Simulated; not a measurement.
# Sr2Mg: the cost of one run

Method: DFT PBEsol, scalar-relativistic, plane waves, PAW.

### Step 1. The structure to begin with

It takes space group I4/mmm (No. 139, tetragonal). The conventional cell has a = 4.236 Å, b = 4.236 Å, c = 14.495 Å, α = 90.00°, β = 90.00°, γ = 90.00°. Around Sr (site symmetry 4mm) lie 4 Mg at 3.63 Å and 9 Sr at 4.12 to 4.33 Å. Mg (site symmetry 4/mmm) has 8 Sr at 3.63 Å as nearest neighbours.

Structure file:

```cif
data_structure
_symmetry_space_group_name_H-M 'I4/mmm'
_symmetry_Int_Tables_number 139
_cell_length_a 4.2364
_cell_length_b 4.2364
_cell_length_c 14.4950
_cell_angle_alpha 90.000
_cell_angle_beta 90.000
_cell_angle_gamma 90.000
_cell_volume 260.14
loop_
_atom_site_label
_atom_site_type_symbol
_atom_site_symmetry_multiplicity
_atom_site_Wyckoff_symbol
_atom_site_fract_x
_atom_site_fract_y
_atom_site_fract_z
_atom_site_occupancy
Sr1 Sr 4 e 0.00000 0.00000 0.35803 1
Mg1 Mg 2 a 0.00000 0.00000 0.00000 1
```

The structure comes from the Materials Project (structure only).

### Step 2. A random distortion, cell strained

Against the listed cell: strain xx, yy, zz, yz, xz, xy = +0.2, +0.1, +0.9, +2.0, +1.5, -1.0 %; atoms moved by 0.03 Å root mean square, at most 0.04 Å.

input.yaml

```yaml
crystal:
  lattice:
    - [-2.0355937037, 2.2851450218, 7.3271514679]
    - [2.2485248865, -1.9952455218, 7.3046560961]
    - [1.9943310066, 1.9539828247, -7.2424231371]
  atoms:
    - { symbol: Sr, position: [0.3553511192, 0.3629990923, 0.0002266066] }
    - { symbol: Sr, position: [0.6392539091, 0.6380713058, -0.0076267288] }
    - { symbol: Mg, position: [0.0053942819, -0.0010710881, 0.0074001222] }
basis:
  ecutwfc: 420
kpoints:
  mp_grid: { grid: [10, 10, 12] }
hamiltonian:
  xc: pbesol
scf:
  occupations: { method: gaussian, width: 0.1 }
output:
  forces: true
  stress: true
  eigenvalues: true
```

What time and memory should one allow on 1 thread of an x86-64 CPU, shared host?

About 57 s, with a peak of 1.1 GiB.
